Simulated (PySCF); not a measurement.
# CH₆F₂P₂Si: core binding energies at several levels of theory, part 2 of 3

PySCF 2.14.0. Atoms count from 0.

### Step 6. X-ray photoelectron lines: PBE, X2C

What the job is given:

```
{"job": {"kind": "xps", "xc": "PBE"}, "charge": 0, "multiplicity": 1}
F      2.468019    -0.337861     0.988472
C      1.659902     0.553112     0.361129
F      1.136098     1.384106     1.306344
Si     0.216498    -0.362723    -0.531596
P     -1.106418     1.267802    -1.380471
P     -0.622591    -1.800667     0.999081
H      2.285942     1.167271    -0.313130
H      0.797280    -1.131441    -1.673363
H     -1.740955     1.525261    -0.127303
H     -2.109333     0.345293    -1.811650
H     -1.883182    -1.905920     0.332161
H     -1.058117    -0.731117     1.842147
```

With the program's defaults for keys left out, this is: delta-SCF UKS PBE, pcX-2 on the ionised atom, pcseg-1 elsewhere, spin-free X2C.

Output:

```text
ground state, core basis on atom 0 (F), 157 functions
  cycle   1  E = -1215.02681187  |g| = 6.07e-01
  cycle   2  E = -1214.86114072  |g| = 1.20e+00
  cycle   3  E = -1215.08722970  |g| = 8.36e-02
  cycle   4  E = -1215.08860736  |g| = 4.38e-02
  cycle   5  E = -1215.08901088  |g| = 1.51e-02
  cycle   6  E = -1215.08904859  |g| = 4.30e-03
  cycle   7  E = -1215.08905316  |g| = 5.83e-04
  cycle   8  E = -1215.08905063  |g| = 2.69e-04
  E(ground) = -1215.08869828 Eh
hole in F 1s of atom 0
  cycle   1  E = -1188.75191004  |g| = 2.61e+00
  cycle   2  E = -1186.82132932  |g| = 2.80e+00
  cycle   3  E = -1188.81616529  |g| = 1.14e+00
  cycle   4  E = -1189.58364706  |g| = 4.46e-01
  cycle   5  E = -1189.64546335  |g| = 2.25e-01
  cycle   6  E = -1189.65981229  |g| = 1.02e-01
  cycle   7  E = -1189.66330693  |g| = 1.53e-02
  cycle   8  E = -1189.66346726  |g| = 4.02e-03
  cycle   9  E = -1189.66347886  |g| = 8.02e-04
  cycle  10  E = -1189.66347803  |g| = 3.27e-04
  E(ion) = -1189.66316989 Eh   <S^2> = 0.7546   hole on atom = 1.000   binding energy = 691.864 eV
ground state, core basis on atom 1 (C), 157 functions
  cycle   1  E = -1215.04535474  |g| = 1.02e-01
  cycle   2  E = -1215.04270868  |g| = 1.45e-01
  cycle   3  E = -1215.04608244  |g| = 3.04e-02
  cycle   4  E = -1215.04623023  |g| = 7.21e-03
  cycle   5  E = -1215.04624377  |g| = 1.07e-03
  cycle   6  E = -1215.04624364  |g| = 3.45e-04
  E(ground) = -1215.04565550 Eh
hole in C 1s of atom 1
  cycle   1  E = -1203.69040167  |g| = 1.52e+00
  cycle   2  E = -1196.67712915  |g| = 3.46e+00
  cycle   3  E = -1203.73649448  |g| = 1.03e+00
  cycle   4  E = -1204.10400828  |g| = 6.42e-01
  cycle   5  E = -1204.23362539  |g| = 1.91e-01
  cycle   6  E = -1204.24621225  |g| = 6.67e-02
  cycle   7  E = -1204.24861719  |g| = 2.49e-02
  cycle   8  E = -1204.24883423  |g| = 9.79e-03
  cycle   9  E = -1204.24887816  |g| = 2.87e-03
  cycle  10  E = -1204.24888337  |g| = 6.75e-04
  cycle  11  E = -1204.24888272  |g| = 1.95e-04
  E(ion) = -1204.24827483 Eh   <S^2> = 0.7628   hole on atom = 1.000   binding energy = 293.812 eV
ground state, core basis on atom 3 (Si), 168 functions
  cycle   1  E = -1215.10475064  |g| = 2.67e-01
  cycle   2  E = -1215.10451990  |g| = 5.42e-02
  cycle   3  E = -1215.10393190  |g| = 6.93e-02
  cycle   4  E = -1215.10501123  |g| = 1.07e-02
  cycle   5  E = -1215.10502976  |g| = 2.69e-03
  cycle   6  E = -1215.10502931  |g| = 3.33e-04
  E(ground) = -1215.10464261 Eh
hole in Si 1s of atom 3
  cycle   1  E = -1146.25618593  |g| = 4.42e+00
  cycle   2  E = -1145.48491853  |g| = 2.64e+00
  cycle   3  E = -1146.02618301  |g| = 1.35e+00
  cycle   4  E = -1147.18179190  |g| = 5.69e-01
  cycle   5  E = -1147.34391699  |g| = 2.41e-01
  cycle   6  E = -1147.36292854  |g| = 9.39e-02
  cycle   7  E = -1147.36637185  |g| = 1.67e-02
  cycle   8  E = -1147.36656383  |g| = 4.73e-03
  cycle   9  E = -1147.36657871  |g| = 1.67e-03
  cycle  10  E = -1147.36657971  |g| = 5.39e-04
  cycle  11  E = -1147.36657891  |g| = 1.67e-04
  E(ion) = -1147.36619643 Eh   <S^2> = 0.7517   hole on atom = 1.000   binding energy = 1843.257 eV
hole in Si 2p of atom 3
  cycle   1  E = -1210.84379366  |g| = 1.24e+00
  cycle   2  E = -1210.10041196  |g| = 1.58e+00
  cycle   3  E = -1211.04928910  |g| = 4.72e-01
  cycle   4  E = -1211.18111534  |g| = 1.78e-01
  cycle   5  E = -1211.19025520  |g| = 1.01e-01
  cycle   6  E = -1211.19504937  |g| = 1.09e-02
  cycle   7  E = -1211.19511303  |g| = 3.01e-03
  cycle   8  E = -1211.19511674  |g| = 1.45e-03
  cycle   9  E = -1211.19511760  |g| = 2.41e-04
  E(ion) = -1211.19474905 Eh   <S^2> = 0.7520   hole on atom = 1.002   binding energy = 106.394 eV
  2p3/2 = 106.201 eV   2p1/2 = 106.824 eV
ground state, core basis on atom 4 (P), 168 functions
  cycle   1  E = -1215.13342646  |g| = 3.09e-01
  cycle   2  E = -1215.13344950  |g| = 4.07e-02
  cycle   3  E = -1215.13328644  |g| = 3.95e-02
  cycle   4  E = -1215.13362674  |g| = 1.27e-02
  cycle   5  E = -1215.13366455  |g| = 2.59e-03
  cycle   6  E = -1215.13366495  |g| = 5.38e-04
  cycle   7  E = -1215.13366821  |g| = 1.23e-04
  E(ground) = -1215.13327933 Eh
hole in P 1s of atom 4
  cycle   1  E = -1135.09879120  |g| = 4.79e+00
  cycle   2  E = -1131.71400574  |g| = 3.15e+00
  cycle   3  E = -1120.92437998  |g| = 3.30e+00
  cycle   4  E = -1136.18249146  |g| = 3.57e-01
  cycle   5  E = -1136.14245001  |g| = 4.97e-01
  cycle   6  E = -1136.25424680  |g| = 8.81e-02
  cycle   7  E = -1136.25793290  |g| = 2.40e-02
  cycle   8  E = -1136.25813658  |g| = 1.06e-02
  cycle   9  E = -1136.25820534  |g| = 2.49e-03
  cycle  10  E = -1136.25820940  |g| = 8.19e-04
  cycle  11  E = -1136.25820992  |g| = 1.77e-04
  E(ion) = -1136.25787574 Eh   <S^2> = 0.7514   hole on atom = 1.000   binding energy = 2146.309 eV
hole in P 2p of atom 4
  cycle   1  E = -1209.74679726  |g| = 1.38e+00
  cycle   2  E = -1206.81715211  |g| = 2.22e+00
  cycle   3  E = -1209.63539430  |g| = 8.40e-01
  cycle   4  E = -1210.12231385  |g| = 2.02e-01
  cycle   5  E = -1210.12253389  |g| = 1.91e-01
  cycle   6  E = -1210.13699784  |g| = 4.69e-02
  cycle   7  E = -1210.13798256  |g| = 1.21e-02
  cycle   8  E = -1210.13806638  |g| = 5.38e-03
  cycle   9  E = -1210.13807517  |g| = 2.28e-03
  cycle  10  E = -1210.13807721  |g| = 4.35e-04
  E(ion) = -1210.13773445 Eh   <S^2> = 0.7517   hole on atom = 1.002   binding energy = 135.936 eV
  2p3/2 = 135.705 eV   2p1/2 = 136.596 eV
```

It took 24 s on 1 thread of Arm Neoverse V1, shared host; peak memory 0.6 GiB.

Binding energies by hole, beside the orbital energy of the ground state; the difference holds orbital relaxation and, for a density functional, its self-interaction error:

```csv
hole,stands for,environment,ΔSCF (eV; 2p as the shell's mean),−ε (eV),⟨S²⟩
F1s on F0,"F0, F2",fluorine of a CF2 group,691.86,661.0,0.755
C1s on C1,C1,sp3 CH bonded to 2 F and Si,293.81,273.1,0.763
Si1s on Si3,Si3,"silicon bonded to C, 2 P, H",1843.26,1784.2,0.752
Si2p on Si3,Si3,"silicon bonded to C, 2 P, H",106.41,94.7,0.752
P1s on P4,"P4, P5","phosphorus bonded to Si, 2 H",2146.31,2081.7,0.751
P2p on P4,"P4, P5","phosphorus bonded to Si, 2 H",136.00,123.1,0.752
```

Each hole run stands for the others of its class of like atoms.

With the spin-orbit splitting: Si3 2p3/2 106.20, 2p1/2 106.82 eV; P4 2p3/2 135.70, 2p1/2 136.60 eV. The table gives each 2p level as the mean over the whole 2p shell (two parts 2p3/2, one part 2p1/2), which differs a little from the single hole in the log.

### Step 7. X-ray photoelectron lines: HF, X2C

The job, as its differences from that of step 6:

```diff
@@ -1,2 +1,2 @@
-{"job": {"kind": "xps", "xc": "PBE"}, "charge": 0, "multiplicity": 1}
+{"job": {"kind": "xps", "xc": "HF"}, "charge": 0, "multiplicity": 1}
 F      2.468019    -0.337861     0.988472
```

With the program's defaults for keys left out, this is: delta-SCF UKS HF, pcX-2 on the ionised atom, pcseg-1 elsewhere, spin-free X2C.

Output:

```text
ground state, core basis on atom 0 (F), 157 functions
  cycle   1  E = -1212.63742870  |g| = 7.41e-01
  cycle   2  E = -1212.74612409  |g| = 4.46e-01
  cycle   3  E = -1212.78071565  |g| = 6.73e-02
  cycle   4  E = -1212.78280026  |g| = 2.04e-02
  cycle   5  E = -1212.78300329  |g| = 4.61e-03
  cycle   6  E = -1212.78301827  |g| = 1.27e-03
  cycle   7  E = -1212.78301940  |g| = 3.47e-04
  E(ground) = -1212.78301940 Eh
hole in F 1s of atom 0
  cycle   1  E = -1186.44635559  |g| = 2.56e+00
  cycle   2  E = -1187.11446413  |g| = 1.17e+00
  cycle   3  E = -1187.34008343  |g| = 9.00e-02
  cycle   4  E = -1187.34224814  |g| = 2.57e-02
  cycle   5  E = -1187.34253521  |g| = 1.24e-02
  cycle   6  E = -1187.34263713  |g| = 3.79e-03
  cycle   7  E = -1187.34264948  |g| = 1.26e-03
  cycle   8  E = -1187.34265124  |g| = 5.33e-04
  cycle   9  E = -1187.34265176  |g| = 2.02e-04
  E(ion) = -1187.34265176 Eh   <S^2> = 0.7618   hole on atom = 1.000   binding energy = 692.268 eV
ground state, core basis on atom 1 (C), 157 functions
  cycle   1  E = -1212.73840960  |g| = 6.26e-02
  cycle   2  E = -1212.73881243  |g| = 3.60e-02
  cycle   3  E = -1212.73900816  |g| = 3.66e-03
  cycle   4  E = -1212.73901190  |g| = 6.77e-04
  cycle   5  E = -1212.73901217  |g| = 2.66e-04
  E(ground) = -1212.73901217 Eh
hole in C 1s of atom 1
  cycle   1  E = -1201.33743216  |g| = 1.48e+00
  cycle   2  E = -1201.64758813  |g| = 8.74e-01
  cycle   3  E = -1201.87705123  |g| = 1.78e-01
  cycle   4  E = -1201.88816890  |g| = 4.85e-02
  cycle   5  E = -1201.88942247  |g| = 1.98e-02
  cycle   6  E = -1201.89009899  |g| = 1.27e-02
  cycle   7  E = -1201.89059494  |g| = 6.00e-03
  cycle   8  E = -1201.89071730  |g| = 2.13e-03
  cycle   9  E = -1201.89072771  |g| = 1.08e-03
  cycle  10  E = -1201.89072991  |g| = 5.45e-04
  cycle  11  E = -1201.89073042  |g| = 1.95e-04
  E(ion) = -1201.89073042 Eh   <S^2> = 0.8046   hole on atom = 1.000   binding energy = 295.197 eV
ground state, core basis on atom 3 (Si), 168 functions
  cycle   1  E = -1212.79684311  |g| = 7.32e-02
  cycle   2  E = -1212.79705315  |g| = 7.91e-03
  cycle   3  E = -1212.79706594  |g| = 2.46e-03
  cycle   4  E = -1212.79706777  |g| = 7.05e-04
  cycle   5  E = -1212.79706803  |g| = 1.46e-04
  E(ground) = -1212.79706803 Eh
hole in Si 1s of atom 3
  cycle   1  E = -1143.82181933  |g| = 4.32e+00
  cycle   2  E = -1144.73939384  |g| = 1.07e+00
  cycle   3  E = -1144.88970812  |g| = 1.40e-01
  cycle   4  E = -1144.89865861  |g| = 4.00e-02
  cycle   5  E = -1144.89952396  |g| = 9.11e-03
  cycle   6  E = -1144.89960957  |g| = 4.39e-03
  cycle   7  E = -1144.89964238  |g| = 2.11e-03
  cycle   8  E = -1144.89965724  |g| = 1.15e-03
  cycle   9  E = -1144.89966313  |g| = 5.07e-04
  cycle  10  E = -1144.89966420  |g| = 1.75e-04
  E(ion) = -1144.89966420 Eh   <S^2> = 0.7566   hole on atom = 1.000   binding energy = 1847.582 eV
hole in Si 2p of atom 3
  cycle   1  E = -1208.53356671  |g| = 1.21e+00
  cycle   2  E = -1208.81073659  |g| = 4.73e-01
  cycle   3  E = -1208.87469102  |g| = 5.23e-02
  cycle   4  E = -1208.87648977  |g| = 2.17e-02
  cycle   5  E = -1208.87686041  |g| = 8.39e-03
  cycle   6  E = -1208.87696646  |g| = 4.66e-03
  cycle   7  E = -1208.87702484  |g| = 2.40e-03
  cycle   8  E = -1208.87704846  |g| = 1.06e-03
  cycle   9  E = -1208.87705332  |g| = 4.07e-04
  E(ion) = -1208.87705332 Eh   <S^2> = 0.7651   hole on atom = 1.002   binding energy = 106.669 eV
  2p3/2 = 106.467 eV   2p1/2 = 107.061 eV
ground state, core basis on atom 4 (P), 168 functions
  cycle   1  E = -1212.82395790  |g| = 8.39e-02
  cycle   2  E = -1212.82412756  |g| = 6.89e-03
  cycle   3  E = -1212.82413657  |g| = 1.78e-03
  cycle   4  E = -1212.82413771  |g| = 6.53e-04
  cycle   5  E = -1212.82413796  |g| = 2.41e-04
  E(ground) = -1212.82413796 Eh
hole in P 1s of atom 4
  cycle   1  E = -1132.64880420  |g| = 4.68e+00
  cycle   2  E = -1133.64164659  |g| = 1.08e+00
  cycle   3  E = -1133.76866253  |g| = 1.08e-01
  cycle   4  E = -1133.77217693  |g| = 2.04e-02
  cycle   5  E = -1133.77239533  |g| = 6.14e-03
  cycle   6  E = -1133.77243662  |g| = 3.36e-03
  cycle   7  E = -1133.77245372  |g| = 1.79e-03
  cycle   8  E = -1133.77246341  |g| = 8.89e-04
  cycle   9  E = -1133.77246621  |g| = 3.75e-04
  E(ion) = -1133.77246621 Eh   <S^2> = 0.7551   hole on atom = 1.000   binding energy = 2151.106 eV
hole in P 2p of atom 4
  cycle   1  E = -1207.43349256  |g| = 1.34e+00
  cycle   2  E = -1207.76559616  |g| = 4.77e-01
  cycle   3  E = -1207.81201790  |g| = 3.01e-02
  cycle   4  E = -1207.81269199  |g| = 1.27e-02
  cycle   5  E = -1207.81283588  |g| = 6.14e-03
  cycle   6  E = -1207.81289272  |g| = 3.27e-03
  cycle   7  E = -1207.81291409  |g| = 1.88e-03
  cycle   8  E = -1207.81292185  |g| = 1.53e-03
  cycle   9  E = -1207.81292203  |g| = 6.56e-04
  cycle  10  E = -1207.81292320  |g| = 2.16e-04
  E(ion) = -1207.81292320 Eh   <S^2> = 0.7608   hole on atom = 1.002   binding energy = 136.362 eV
  2p3/2 = 136.089 eV   2p1/2 = 136.942 eV
```

Wall time 35 s (1 thread of Arm Neoverse V1, shared host); peak memory 0.64 GiB.

The holes in one table. −ε is the ground-state orbital energy:

```csv
hole,stands for,environment,ΔSCF (eV; 2p as the shell's mean),−ε (eV),⟨S²⟩
F1s on F0,"F0, F2",fluorine of a CF2 group,692.27,716.7,0.762
C1s on C1,C1,sp3 CH bonded to 2 F and Si,295.20,310.3,0.805
Si1s on Si3,Si3,"silicon bonded to C, 2 P, H",1847.58,1876.9,0.757
Si2p on Si3,Si3,"silicon bonded to C, 2 P, H",106.66,116.0,0.765
P1s on P4,"P4, P5","phosphorus bonded to Si, 2 H",2151.11,2181.7,0.755
P2p on P4,"P4, P5","phosphorus bonded to Si, 2 H",136.37,146.7,0.761
```

Each hole run stands for the others of its class of like atoms.

With the spin-orbit splitting: Si3 2p3/2 106.47, 2p1/2 107.06 eV; P4 2p3/2 136.09, 2p1/2 136.94 eV. The table gives each 2p level as the mean over the whole 2p shell (two parts 2p3/2, one part 2p1/2), which differs a little from the single hole in the log.

### Step 8. X-ray photoelectron lines: SCAN, X2C

The job, as its differences from that of step 7:

```diff
@@ -1,2 +1,2 @@
-{"job": {"kind": "xps", "xc": "HF"}, "charge": 0, "multiplicity": 1}
+{"job": {"kind": "xps", "basis": "pcX-1"}, "charge": 0, "multiplicity": 1}
 F      2.468019    -0.337861     0.988472
```

Method: delta-SCF UKS SCAN, pcX-1 on the ionised atom, pcseg-1 elsewhere, spin-free X2C.

Output:

```text
ground state, core basis on atom 0 (F), 136 functions
  cycle   1  E = -1215.60948525  |g| = 6.59e-01
  cycle   2  E = -1215.47963486  |g| = 1.13e+00
  cycle   3  E = -1215.67961679  |g| = 8.05e-02
  cycle   4  E = -1215.68100157  |g| = 3.36e-02
  cycle   5  E = -1215.68132670  |g| = 9.94e-03
  cycle   6  E = -1215.68134196  |g| = 4.70e-03
  cycle   7  E = -1215.68134658  |g| = 7.32e-04
  cycle   8  E = -1215.68134785  |g| = 3.22e-04
  E(ground) = -1215.75404297 Eh
hole in F 1s of atom 0
  cycle   1  E = -1189.32068093  |g| = 2.57e+00
  cycle   2  E = -1187.69146321  |g| = 2.53e+00
  cycle   3  E = -1189.46649198  |g| = 1.06e+00
  cycle   4  E = -1190.15984354  |g| = 3.31e-01
  cycle   5  E = -1190.18730349  |g| = 1.89e-01
  cycle   6  E = -1190.19838343  |g| = 7.31e-02
  cycle   7  E = -1190.20020525  |g| = 1.09e-02
  cycle   8  E = -1190.20028185  |g| = 3.87e-03
  cycle   9  E = -1190.20029313  |g| = 6.12e-04
  cycle  10  E = -1190.20029317  |g| = 3.72e-04
  E(ion) = -1190.27898887 Eh   <S^2> = 0.7566   hole on atom = 1.000   binding energy = 693.212 eV
ground state, core basis on atom 1 (C), 136 functions
  cycle   1  E = -1215.68212311  |g| = 4.29e-02
  cycle   2  E = -1215.68179939  |g| = 5.72e-02
  cycle   3  E = -1215.68243362  |g| = 9.56e-03
  cycle   4  E = -1215.68244515  |g| = 4.67e-03
  cycle   5  E = -1215.68244825  |g| = 6.91e-04
  cycle   6  E = -1215.68244716  |g| = 1.48e-04
  E(ground) = -1215.75233583 Eh
hole in C 1s of atom 1
  cycle   1  E = -1204.28321694  |g| = 1.50e+00
  cycle   2  E = -1197.79626761  |g| = 3.24e+00
  cycle   3  E = -1204.37632679  |g| = 9.87e-01
  cycle   4  E = -1204.71990963  |g| = 5.72e-01
  cycle   5  E = -1204.83175485  |g| = 1.68e-01
  cycle   6  E = -1204.84036805  |g| = 5.49e-02
  cycle   7  E = -1204.84201361  |g| = 2.09e-02
  cycle   8  E = -1204.84216884  |g| = 9.57e-03
  cycle   9  E = -1204.84221168  |g| = 2.89e-03
  cycle  10  E = -1204.84221588  |g| = 1.37e-03
  cycle  11  E = -1204.84221792  |g| = 5.00e-04
  E(ion) = -1204.91356566 Eh   <S^2> = 0.7724   hole on atom = 1.000   binding energy = 294.938 eV
ground state, core basis on atom 3 (Si), 148 functions
  cycle   1  E = -1215.78020571  |g| = 1.82e-01
  cycle   2  E = -1215.77993389  |g| = 5.57e-02
  cycle   3  E = -1215.77970905  |g| = 6.25e-02
  cycle   4  E = -1215.78062767  |g| = 9.48e-03
  cycle   5  E = -1215.78064421  |g| = 3.32e-03
  cycle   6  E = -1215.78064063  |g| = 2.79e-04
  E(ground) = -1215.80878610 Eh
hole in Si 1s of atom 3
  cycle   1  E = -1146.82692773  |g| = 4.35e+00
  cycle   2  E = -1146.54699149  |g| = 2.29e+00
  cycle   3  E = -1147.03076772  |g| = 1.11e+00
  cycle   4  E = -1147.81719607  |g| = 3.89e-01
  cycle   5  E = -1147.89780624  |g| = 1.50e-01
  cycle   6  E = -1147.90447041  |g| = 6.12e-02
  cycle   7  E = -1147.90613634  |g| = 7.52e-03
  cycle   8  E = -1147.90617748  |g| = 2.55e-03
  cycle   9  E = -1147.90618254  |g| = 1.14e-03
  cycle  10  E = -1147.90618346  |g| = 4.00e-04
  E(ion) = -1147.94487562 Eh   <S^2> = 0.7529   hole on atom = 1.000   binding energy = 1846.671 eV
hole in Si 2p of atom 3
  cycle   1  E = -1211.48384012  |g| = 1.24e+00
  cycle   2  E = -1211.04822278  |g| = 1.32e+00
  cycle   3  E = -1211.71691376  |g| = 4.06e-01
  cycle   4  E = -1211.81802923  |g| = 1.30e-01
  cycle   5  E = -1211.82301375  |g| = 7.03e-02
  cycle   6  E = -1211.82528528  |g| = 7.74e-03
  cycle   7  E = -1211.82531700  |g| = 2.60e-03
  cycle   8  E = -1211.82532165  |g| = 1.16e-03
  cycle   9  E = -1211.82532256  |g| = 3.47e-04
  E(ion) = -1211.86716974 Eh   <S^2> = 0.7525   hole on atom = 1.002   binding energy = 107.257 eV
  2p3/2 = 107.060 eV   2p1/2 = 107.680 eV
ground state, core basis on atom 4 (P), 148 functions
  cycle   1  E = -1215.79879697  |g| = 2.16e-01
  cycle   2  E = -1215.79814016  |g| = 6.48e-02
  cycle   3  E = -1215.79764781  |g| = 7.78e-02
  cycle   4  E = -1215.79970727  |g| = 6.26e-03
  cycle   5  E = -1215.79971578  |g| = 3.93e-03
  cycle   6  E = -1215.79971363  |g| = 4.55e-04
  E(ground) = -1215.83944383 Eh
hole in P 1s of atom 4
  cycle   1  E = -1135.62871056  |g| = 4.71e+00
  cycle   2  E = -1134.00926423  |g| = 2.51e+00
  cycle   3  E = -1127.05197253  |g| = 2.58e+00
  cycle   4  E = -1136.73373969  |g| = 2.76e-01
  cycle   5  E = -1136.72686950  |g| = 3.18e-01
  cycle   6  E = -1136.78199465  |g| = 5.26e-02
  cycle   7  E = -1136.78290195  |g| = 2.31e-02
  cycle   8  E = -1136.78313317  |g| = 5.94e-03
  cycle   9  E = -1136.78314973  |g| = 2.33e-03
  cycle  10  E = -1136.78315422  |g| = 6.15e-04
  cycle  11  E = -1136.78315480  |g| = 2.29e-04
  E(ion) = -1136.82490711 Eh   <S^2> = 0.7520   hole on atom = 1.000   binding energy = 2150.095 eV
hole in P 2p of atom 4
  cycle   1  E = -1210.36367838  |g| = 1.38e+00
  cycle   2  E = -1208.67498311  |g| = 1.70e+00
  cycle   3  E = -1210.31293954  |g| = 7.64e-01
  cycle   4  E = -1210.74770713  |g| = 1.33e-01
  cycle   5  E = -1210.74912485  |g| = 1.47e-01
  cycle   6  E = -1210.75704200  |g| = 3.68e-02
  cycle   7  E = -1210.75758931  |g| = 1.03e-02
  cycle   8  E = -1210.75764957  |g| = 4.43e-03
  cycle   9  E = -1210.75765485  |g| = 1.99e-03
  cycle  10  E = -1210.75765780  |g| = 6.36e-04
  cycle  11  E = -1210.75765838  |g| = 3.69e-04
  E(ion) = -1210.80883082 Eh   <S^2> = 0.7536   hole on atom = 1.002   binding energy = 136.890 eV
  2p3/2 = 136.661 eV   2p1/2 = 137.547 eV
```

Wall time 30 s (1 thread of Arm Neoverse V1, shared host); peak memory 0.53 GiB.

Binding energies by hole, beside the orbital energy of the ground state; the difference holds orbital relaxation and, for a density functional, its self-interaction error:

```csv
hole,stands for,environment,ΔSCF (eV; 2p as the shell's mean),−ε (eV),⟨S²⟩
F1s on F0,"F0, F2",fluorine of a CF2 group,693.21,666.8,0.757
C1s on C1,C1,sp3 CH bonded to 2 F and Si,294.94,277.8,0.772
Si1s on Si3,Si3,"silicon bonded to C, 2 P, H",1846.67,1794.1,0.753
Si2p on Si3,Si3,"silicon bonded to C, 2 P, H",107.27,97.0,0.753
P1s on P4,"P4, P5","phosphorus bonded to Si, 2 H",2150.10,2093.1,0.752
P2p on P4,"P4, P5","phosphorus bonded to Si, 2 H",136.96,126.1,0.754
```

Each hole run stands for the others of its class of like atoms.

With the spin-orbit splitting: Si3 2p3/2 107.06, 2p1/2 107.68 eV; P4 2p3/2 136.66, 2p1/2 137.55 eV. The table gives each 2p level as the mean over the whole 2p shell (two parts 2p3/2, one part 2p1/2), which differs a little from the single hole in the log.

(Continued in part 3 of 3.)
